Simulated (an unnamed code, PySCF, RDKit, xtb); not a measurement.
**C4H7FOSi2: which of the isomers drawn lies lowest?**

Which of a sample of isomers of C4H7FOSi2 is the most stable in the gas at 298.15 K, and what are its properties? The sample is small against all isomers, and the most stable one of this formula need not be in it.

Plan: many cheap relaxations first (GFN2-xTB), then density-functional screening, relaxation at B3LYP/def2-SVP, vibrations (at GFN2-xTB) and a final energy. The numbers are computed, not measured.

**1. Possible bonding patterns**

Isomers were taken from a list of plausible structures; this is a sample, not all of them. That gives 10 candidates.

```
label                        SMILES     spin
 c019   C#C[C@@]1(F)[SiH2]C[Si@H]1O  singlet
 c286  C#C[C@@H]1C[Si@H](F)O[SiH2]1  singlet
 c296       O[Si@@H]1C=C[SiH2]C=C1F  singlet
 c319        FC1=C[SiH2]C=C1O[SiH3]  singlet
 c455     O[Si@@H]1C=C[SiH2]C(F)=C1  singlet
 c468       C#C[Si@](F)(C=C)O[SiH3]  singlet
 c535   C#C[C@@]1(F)C[SiH2]O[SiH2]1  singlet
 c677          F[SiH2][SiH2]c1ccco1  singlet
 c715          Fc1ccoc1[SiH2][SiH3]  singlet
 c926     O[Si@@H]1C=CC(F)=C1[SiH3]  singlet
```

Candidates are built by distance geometry, with a force field where one applies, in up to four conformers (letters a to d).

**2. First filter: tight binding**

All 19 starts are relaxed the same way. One of them, c468d (taken from a list of plausible isomers, embedded by distance geometry and MMFF94), in full:

File start.xyz:

```xyz
15
c468d
C     -0.948429    -1.455474     2.471890
C     -0.265467    -1.142891     1.601593
C      2.612302    -0.307040     0.845656
C      3.605742     0.394426     0.196689
F      1.012543    -1.867008    -0.831044
O      0.358539     0.695732    -0.708957
Si     0.871542    -0.602936     0.151541
Si    -0.281795     2.147708    -0.386432
H     -1.668480    -1.769467     3.252832
H      2.779696    -0.747729     1.761507
H      4.550367     0.512247     0.726457
H      3.453639     0.882553    -0.733544
H     -0.545490     2.864106    -1.661009
H     -1.527073     2.068885     0.386325
H      0.728200     2.985143     0.374127
```

Run with:

```bash
$ xtb start.xyz --gfn 2 --opt
```

Log, shortened:

```text
* xtb version 6.7.1
[...]
          :  # basis functions                  51          :
[...]
          :  # electrons                        44          :
[...]
          :  Hamiltonian                  GFN2-xTB          :
[...]
          :  net charge                          0          :
          :  unpaired electrons                  0          :
[...]
   *** convergence criteria satisfied after 13 iterations ***
[...]
   *** GEOMETRY OPTIMIZATION CONVERGED AFTER 49 ITERATIONS ***
[...]
   *** convergence criteria satisfied after 3 iterations ***
[...]
         ::                     SUMMARY                     ::
         :::::::::::::::::::::::::::::::::::::::::::::::::::::
         :: total energy             -24.439572307738 Eh    ::
         :: gradient norm              0.000485852374 Eh/a0 ::
         :: HOMO-LUMO gap              4.418163704742 eV    ::
         ::.................................................::
         :: SCC energy               -24.777924737380 Eh    ::
         :: -> isotropic ES            0.063686844445 Eh    ::
         :: -> anisotropic ES         -0.000113837102 Eh    ::
         :: -> anisotropic XC          0.013437397305 Eh    ::
         :: -> dispersion             -0.011785205398 Eh    ::
         :: repulsion energy           0.338352429642 Eh    ::
         :: add. restraining           0.000000000000 Eh    ::
         :: total charge               0.000000000000 e     ::
         :::::::::::::::::::::::::::::::::::::::::::::::::::::
[...]
        22        2.0000           -0.4034353             -10.9780 (HOMO)
        23                         -0.2410708              -6.5599 (LUMO)
[...]
          | TOTAL ENERGY              -24.439572307738 Eh   |
          | GRADIENT NORM               0.000485852374 Eh/α |
          | HOMO-LUMO GAP               4.418163704742 eV   |
           -------------------------------------------------
[...]
```

**3. The minima found**

19 of the 19 relaxations converged; 2 ended on a minimum already found. 17 distinct structures remain:

```
label  start                  SMILES after     spin  energy (kcal/mol)
c286a  drawn  C#C[C@@H]1C[Si@H](F)O[SiH2]1  singlet                0.0
c468d  drawn       C#C[Si@](F)(C=C)O[SiH3]  singlet               24.3
c468b  drawn       C#C[Si@](F)(C=C)O[SiH3]  singlet               24.4
c677a  drawn          F[SiH2][SiH2]c1ccco1  singlet               28.8
c677b  drawn          F[SiH2][SiH2]c1ccco1  singlet               29.8
c677c  drawn          F[SiH2][SiH2]c1ccco1  singlet               30.3
c535a  drawn   C#C[C@@]1(F)C[SiH2]O[SiH2]1  singlet               40.3
c535b  drawn   C#C[C@@]1(F)C[SiH2]O[SiH2]1  singlet               40.6
c319b  drawn        FC1=C[SiH2]C=C1O[SiH3]  singlet               49.1
c319a  drawn        FC1=C[SiH2]C=C1O[SiH3]  singlet               50.2
c926a  drawn     O[Si@@H]1C=CC(F)=C1[SiH3]  singlet               62.6
c715a  drawn          Fc1ccoc1[SiH2][SiH3]  singlet               72.0
c296b  drawn       O[Si@@H]1C=C[SiH2]C=C1F  singlet               73.1
c455a  drawn     O[Si@@H]1C=C[SiH2]C(F)=C1  singlet               73.6
c296a  drawn       O[Si@@H]1C=C[SiH2]C=C1F  singlet               73.8
c019b  drawn   C#C[C@@]1(F)[SiH2]C[Si@H]1O  singlet               96.5
c019a  drawn   C#C[C@@]1(F)[SiH2]C[Si@H]1O  singlet               96.6
```

**4. Second filter: single points**

A choice of the minima (the low ones first, few conformers of a pattern, up to a cap) and the lowest that fell apart get a single point at r2SCAN-D4/def2-SVP on the tight-binding geometry, and one at HF/STO-3G for comparison. The lowest singlets are also tried as triplets at the same geometry (label ending in t). The first, c286a:

File input.yaml:

```yaml
crystal:
  periodic: [false, false, false]
  atoms:
    - symbol: C
      position_ang: [0.145809, -2.095120, -0.653414]
    - symbol: C
      position_ang: [0.415999, -0.930186, -0.588205]
    - symbol: C
      position_ang: [0.780409, 0.464508, -0.475895]
    - symbol: C
      position_ang: [2.214128, 0.589359, 0.099094]
    - symbol: F
      position_ang: [2.165431, -0.656959, 2.736407]
    - symbol: O
      position_ang: [0.534762, 1.278002, 2.100279]
    - symbol: Si
      position_ang: [2.072579, 0.759749, 1.985735]
    - symbol: Si
      position_ang: [-0.416620, 1.330032, 0.765245]
    - symbol: H
      position_ang: [-0.095009, -3.113031, -0.725224]
    - symbol: H
      position_ang: [0.741068, 0.897677, -1.480038]
    - symbol: H
      position_ang: [2.820941, -0.259230, -0.218704]
    - symbol: H
      position_ang: [2.684380, 1.482607, -0.315926]
    - symbol: H
      position_ang: [2.919207, 1.680911, 2.706152]
    - symbol: H
      position_ang: [-0.611616, 2.742944, 0.450531]
    - symbol: H
      position_ang: [-1.616604, 0.567694, 1.065585]
basis:
  gaussian: {orbitals: def2-SVP}
hamiltonian: {xc: {name: r2SCAN}, dispersion: d4}
scf: {lower_state_search: "off"}
```

Run with:

```bash
$ dft run input.yaml --threads 4 --pin off --max-ram 7830MiB --events-out events.jsonl --progress --plain --runs-dir runs
```

Log, shortened:

```text
Warning: RAYON_NUM_THREADS=4 ignored (pool sized by the plan → 4); use --threads N
Functional definition: r2SCAN
  name "r2SCAN"
[...]
1721 factors; their error is unknown
[...]
mean field -24765.14932767 eV, -910.1024513708 hartree, gradient 8.7e-6 eV, S^2 0.000000; 0 other end points of the search recorded, 0 dependent functions left out
reference -24765.14933965 eV, -910.1024518109 hartree; 38, 38 occupied and 117, 117 virtual orbitals, 1721 factors
Total energy: -24765.26864314 eV, -910.1068361335 hartree
Checks for a lower state left out: stability, starts, cluster_reference, orbital_swaps, neighbouring_geometries, increment
```

Wall time 1.4 s (4 threads of Intel Xeon Platinum 8488C (Sapphire Rapids), shared host); peak memory 0.24 GiB.

Relative energies in kcal/mol, each column from its lowest structure that stays in one piece:

```
 label                        SMILES     spin  GFN2-xTB  HF/STO-3G  r2SCAN-D4/def2-SVP
 c286a  C#C[C@@H]1C[Si@H](F)O[SiH2]1  singlet       0.0        0.0                 0.0
 c468b       C#C[Si@](F)(C=C)O[SiH3]  singlet      24.4       37.1                11.7
 c468d       C#C[Si@](F)(C=C)O[SiH3]  singlet      24.3       37.7                12.0
 c677a          F[SiH2][SiH2]c1ccco1  singlet      28.8        7.6                32.8
 c677b          F[SiH2][SiH2]c1ccco1  singlet      29.8        7.1                32.8
c468bt       C#C[Si@](F)(C=C)O[SiH3]  triplet         –          –               106.0
c286at  C#C[C@@H]1C[Si@H](F)O[SiH2]1  triplet         –          –               125.0
```

**5. Third filter: density-functional geometries**

3 candidates are relaxed at B3LYP/def2-SVP (chosen among the lowest in one piece, one conformer a pattern). The first, c286a:

File input.yaml:

```yaml
basis:
  gaussian:
    orbitals: def2-SVP
crystal:
  periodic: [false, false, false]
  atoms:
    - {symbol: C, position_ang: [0.145809, -2.095120, -0.653414]}
    - {symbol: C, position_ang: [0.415999, -0.930186, -0.588205]}
    - {symbol: C, position_ang: [0.780409, 0.464508, -0.475895]}
    - {symbol: C, position_ang: [2.214128, 0.589359, 0.099094]}
    - {symbol: F, position_ang: [2.165431, -0.656959, 2.736407]}
    - {symbol: O, position_ang: [0.534762, 1.278002, 2.100279]}
    - {symbol: Si, position_ang: [2.072579, 0.759749, 1.985735]}
    - {symbol: Si, position_ang: [-0.416620, 1.330032, 0.765245]}
    - {symbol: H, position_ang: [-0.095009, -3.113031, -0.725224]}
    - {symbol: H, position_ang: [0.741068, 0.897677, -1.480038]}
    - {symbol: H, position_ang: [2.820941, -0.259230, -0.218704]}
    - {symbol: H, position_ang: [2.684380, 1.482607, -0.315926]}
    - {symbol: H, position_ang: [2.919207, 1.680911, 2.706152]}
    - {symbol: H, position_ang: [-0.611616, 2.742944, 0.450531]}
    - {symbol: H, position_ang: [-1.616604, 0.567694, 1.065585]}
magnetization:
  spin_polarized: false
hamiltonian:
  xc: {name: B3LYP}
scf:
  lower_state_search: "off"
relax:
  f_tol: 0.006
```

Run with:

```bash
$ dft run input.yaml --threads 4 --pin off --max-ram 7830MiB --events-out events.jsonl --progress --plain --runs-dir runs
```

Log, shortened:

```text
Warning: RAYON_NUM_THREADS=4 ignored (pool sized by the plan → 4); use --threads N
[...]
Functional definition: B3LYP
  name "B3LYP"
[...]
1654 factors; integrals over basis functions are off by at most 5.5e-4 eV
[...]
mean field -24772.30576955 eV, -910.3654457592 hartree, gradient 6.6e-6 eV, S^2 0.000000; 0 other end points of the search recorded, 0 dependent functions left out
[...]
Atom 11 at     2.621208     1.611601    -0.224261 Å, force    -0.000649     0.000635    -0.000264 eV/Å
Atom 12 at     3.045997     1.611072     2.703397 Å, force    -0.000584     0.000046     0.000022 eV/Å
Atom 13 at    -0.641841     2.747026     0.345933 Å, force    -0.000433     0.001528    -0.000737 eV/Å
Atom 14 at    -1.703245     0.632604     0.951370 Å, force     0.001638     0.000547    -0.000212 eV/Å
Dipole moment:     0.078869     0.255801    -0.400806 e Å
Checks for a lower state left out: stability, starts, cluster_reference, orbital_swaps, neighbouring_geometries, increment
```

It took 23 s on 4 threads of Intel Xeon Platinum 8488C (Sapphire Rapids), shared host; peak memory 0.46 GiB.

Energy change by step (eV): 0.0000, -0.1963, -0.2249, -0.2284, -0.2293, -0.2297, -0.2300, -0.1942, -0.2301, -0.2301, -0.2301.

After the run. Bond lengths: C1–C2 1.213 Å, C2–C3 1.458 Å, C3–C4 1.571 Å, C4–Si7 1.889 Å, F5–Si7 1.624 Å, O6–Si7 1.668 Å, C3–Si8 1.936 Å, O6–Si8 1.686 Å, C1–H9 1.073 Å, C3–H10 1.104 Å, C4–H11 1.101 Å, C4–H12 1.105 Å, Si7–H13 1.480 Å, Si8–H14 1.491 Å, Si8–H15 1.483 Å. Some angles: C1–C2–C3 178.4°, C2–C3–C4 112.7°, C2–C3–Si8 110.1°, C4–C3–Si8 105.5°, C3–C4–Si7 108.1°, C4–Si7–F5 112.1°, C4–Si7–O6 100.4°, F5–Si7–O6 109.9°, Si7–O6–Si8 116.6°, C3–Si8–O6 100.0°.

**6. The relaxed candidates**

```
label     spin  r2SCAN-D4/def2-SVP (kcal/mol)  B3LYP/def2-SVP, relaxed (kcal/mol)  time
c286a  singlet                            0.0                                 0.0  23 s
c468b  singlet                           11.7                                 5.8  65 s
c677a  singlet                           32.8                                32.2  62 s
```

c286a: Bond lengths: C1–C2 1.213 Å, C2–C3 1.458 Å, C3–C4 1.571 Å, C4–Si7 1.889 Å, F5–Si7 1.624 Å, O6–Si7 1.668 Å, C3–Si8 1.936 Å, O6–Si8 1.686 Å, C1–H9 1.073 Å, C3–H10 1.104 Å, C4–H11 1.101 Å, C4–H12 1.105 Å, Si7–H13 1.480 Å, Si8–H14 1.491 Å, Si8–H15 1.483 Å. Some angles: C1–C2–C3 178.4°, C2–C3–C4 112.7°, C2–C3–Si8 110.1°, C4–C3–Si8 105.5°, C3–C4–Si7 108.1°, C4–Si7–F5 112.1°, C4–Si7–O6 100.4°, F5–Si7–O6 109.9°, Si7–O6–Si8 116.6°, C3–Si8–O6 100.0°.

c468b: Bond lengths: C1–C2 1.217 Å, C3–C4 1.340 Å, C2–Si7 1.832 Å, C3–Si7 1.849 Å, F5–Si7 1.627 Å, O6–Si7 1.642 Å, O6–Si8 1.668 Å, C1–H9 1.075 Å, C3–H10 1.098 Å, C4–H11 1.095 Å, C4–H12 1.096 Å, Si8–H13 1.489 Å, Si8–H14 1.490 Å, Si8–H15 1.488 Å. Some angles: C1–C2–Si7 178.4°, C4–C3–Si7 123.2°, C2–Si7–C3 112.5°, C2–Si7–F5 106.0°, C2–Si7–O6 110.6°, C3–Si7–F5 109.5°, C3–Si7–O6 109.9°, F5–Si7–O6 108.3°, Si7–O6–Si8 149.6°, C2–C1–H9 179.7°.

c677a: Bond lengths: C1–C2 1.375 Å, C2–C3 1.432 Å, C3–C4 1.367 Å, C1–O6 1.376 Å, C4–O6 1.352 Å, F5–Si7 1.638 Å, C1–Si8 1.874 Å, Si7–Si8 2.358 Å, Si7–H9 1.491 Å, Si7–H10 1.491 Å, Si8–H11 1.494 Å, Si8–H12 1.491 Å, C2–H13 1.089 Å, C3–H14 1.088 Å, C4–H15 1.088 Å. Some angles: C1–C2–C3 107.1°, C2–C1–O6 108.5°, C2–C1–Si8 133.5°, O6–C1–Si8 118.0°, C2–C3–C4 105.8°, C3–C4–O6 110.6°, C1–O6–C4 108.0°, F5–Si7–Si8 109.0°, C1–Si8–Si7 109.0°, C1–C2–H13 125.9°.

**7. Are they minima? Harmonic frequencies**

The lowest few in one piece go on as finalists. In this search the thermal terms come from GFN2-xTB at its own nearest minimum. The first, c286a:

File start.xyz:

```xyz
15
c286a
C      0.107373    -2.149251    -0.632165
C      0.421303    -0.979004    -0.574729
C      0.786005     0.428935    -0.466748
C      2.226916     0.639292     0.122037
F      2.217248    -0.732235     2.698006
O      0.523820     1.294249     2.161022
Si     2.085327     0.729820     2.003661
Si    -0.410112     1.332971     0.758194
H     -0.166686    -3.185753    -0.686368
H      0.719381     0.891511    -1.467365
H      2.922171    -0.133881    -0.240361
H      2.621208     1.611601    -0.224261
H      3.045997     1.611072     2.703397
H     -0.641841     2.747026     0.345933
H     -1.703245     0.632604     0.951370
```

Run with:

```bash
$ xtb start.xyz --gfn 2 --ohess tight
```

Log, shortened:

```text
[...]
         ::                     SUMMARY                     ::
         :::::::::::::::::::::::::::::::::::::::::::::::::::::
         :: total energy             -24.478347991134 Eh    ::
         :: gradient norm              0.000280106661 Eh/a0 ::
         :: HOMO-LUMO gap              4.807422984759 eV    ::
         ::.................................................::
         :: SCC energy               -24.788178711392 Eh    ::
         :: -> isotropic ES            0.070125927982 Eh    ::
         :: -> anisotropic ES          0.000246482724 Eh    ::
         :: -> anisotropic XC          0.007347635124 Eh    ::
         :: -> dispersion             -0.012839662959 Eh    ::
         :: repulsion energy           0.309830720258 Eh    ::
         :: add. restraining           0.000000000000 Eh    ::
         :: total charge              -0.000000000000 e     ::
         :::::::::::::::::::::::::::::::::::::::::::::::::::::
[...]
          | TOTAL ENERGY              -24.478347991125 Eh   |
          | TOTAL ENTHALPY            -24.371504310613 Eh   |
          | TOTAL FREE ENERGY         -24.417246985613 Eh   |
          | GRADIENT NORM               0.000280303963 Eh/α |
[...]
```

**8. Zero-point energy and free-energy terms**

As xtb prints them, at 298.15 K, with its own treatment of low modes:

```
label                        SMILES     spin  lowest mode (cm⁻¹)  zero-point (kcal/mol)  G − E (kcal/mol)
c286a  C#C[C@@H]1C[Si@H](F)O[SiH2]1  singlet                  40                   60.2              38.3
c468b       C#C[Si@](F)(C=C)O[SiH3]  singlet                 15i                   57.3              32.6
c677a          F[SiH2][SiH2]c1ccco1  singlet                  18                   58.8              36.3
```

c468b keeps an imaginary mode, a small one that points to a nearly free motion; the harmonic terms are rough for it.

**9. Last filter: a higher level**

Each finalist gets a single point at CCSD(T)/def2-SVP + MP2/def2-TZVPP - MP2/def2-SVP.

c286a, CCSD(T)/def2-SVP:

File input.yaml:

```yaml
crystal:
  periodic: [false, false, false]
  atoms:
    - symbol: C
      position_ang: [0.107373, -2.149251, -0.632165]
    - symbol: C
      position_ang: [0.421303, -0.979004, -0.574729]
    - symbol: C
      position_ang: [0.786005, 0.428935, -0.466748]
    - symbol: C
      position_ang: [2.226916, 0.639292, 0.122037]
    - symbol: F
      position_ang: [2.217248, -0.732235, 2.698006]
    - symbol: O
      position_ang: [0.523820, 1.294249, 2.161022]
    - symbol: Si
      position_ang: [2.085327, 0.729820, 2.003661]
    - symbol: Si
      position_ang: [-0.410112, 1.332971, 0.758194]
    - symbol: H
      position_ang: [-0.166686, -3.185753, -0.686368]
    - symbol: H
      position_ang: [0.719381, 0.891511, -1.467365]
    - symbol: H
      position_ang: [2.922171, -0.133881, -0.240361]
    - symbol: H
      position_ang: [2.621208, 1.611601, -0.224261]
    - symbol: H
      position_ang: [3.045997, 1.611072, 2.703397]
    - symbol: H
      position_ang: [-0.641841, 2.747026, 0.345933]
    - symbol: H
      position_ang: [-1.703245, 0.632604, 0.951370]
basis:
  gaussian:
    orbitals: def2-SVP
correlation:
  method: ccsd_t
  frozen_orbitals: {C: 1, O: 1, F: 1, H: 0, Si: 5}
```

Run with:

```bash
$ dft run input.yaml --threads 4 --pin off --max-ram 7830MiB --events-out events.jsonl --progress --plain --runs-dir runs
```

Log, shortened:

```text
Warning: RAYON_NUM_THREADS=4 ignored (pool sized by the plan → 4); use --threads N
Functional definition: HF
  name "HF"
[...]
1532 factors; integrals over basis functions are off by at most 1.3e-3 eV
[...]
mean field -24690.81673047 eV, -907.3707788082 hartree, gradient 1.9e-6 eV, S^2 0.000000; 0 other end points of the search recorded, 0 dependent functions left out
16 core orbitals not correlated: weight in the atoms' cores, before any rotation towards them, 1.000 or more for the frozen orbitals, at most 0.000 for the correlated occupied ones
reference -24690.81673047 eV, -907.3707788082 hartree; 22, 22 occupied and 117, 117 virtual orbitals, 1532 factors
second order -29.32448486 eV of doubles, -0.00000000 eV of singles
cycle   1  -29.84666399 eV  change   -5.2e-1 eV  update   1.3e-1
[...]
cycle   9  -30.87550503 eV  change   -2.7e-5 eV  update   2.1e-5
perturbative correction -0.97995070 eV, -0.0360125240 hartree
Total energy: -24722.67218621 eV, -908.5414452140 hartree
```

Run time: 21 s. Hardware: 4 threads of Intel Xeon Platinum 8488C (Sapphire Rapids), shared host; peak memory 1.5 GiB.

**10. c286a at MP2/def2-TZVPP**

input.yaml, as its differences from that of step 9:

```diff
@@ -35,5 +35,5 @@
   gaussian:
-    orbitals: def2-SVP
+    orbitals: def2-TZVPP
 correlation:
-  method: ccsd_t
+  method: mp2
   frozen_orbitals: {C: 1, O: 1, F: 1, H: 0, Si: 5}
```

Run with:

```bash
$ dft run input.yaml --threads 4 --pin off --max-ram 7830MiB --events-out events.jsonl --progress --plain --runs-dir runs
```

Log, shortened:

```text
Warning: RAYON_NUM_THREADS=4 ignored (pool sized by the plan → 4); use --threads N
[... 2 set-up lines as earlier in the session ...]
[...]
2195 factors; integrals over basis functions are off by at most 1.1e-3 eV
[...]
mean field -24707.51558000 eV, -907.9844502094 hartree, gradient 1.4e-6 eV, S^2 0.000000; 0 other end points of the search recorded, 0 dependent functions left out
16 core orbitals not correlated: weight in the atoms' cores, before any rotation towards them, 1.000 or more for the frozen orbitals, at most 0.000 for the correlated occupied ones
reference -24707.51558000 eV, -907.9844502094 hartree; 22, 22 occupied and 330, 330 virtual orbitals, 2195 factors
second order -36.81395488 eV of doubles, -0.00000000 eV of singles
Total energy: -24744.32953488 eV, -909.3373380979 hartree
```

Run time: 9 s. Hardware: 4 threads of Intel Xeon Platinum 8488C (Sapphire Rapids), shared host; peak memory 1.5 GiB.

(Part 1 of 2 ends here.)
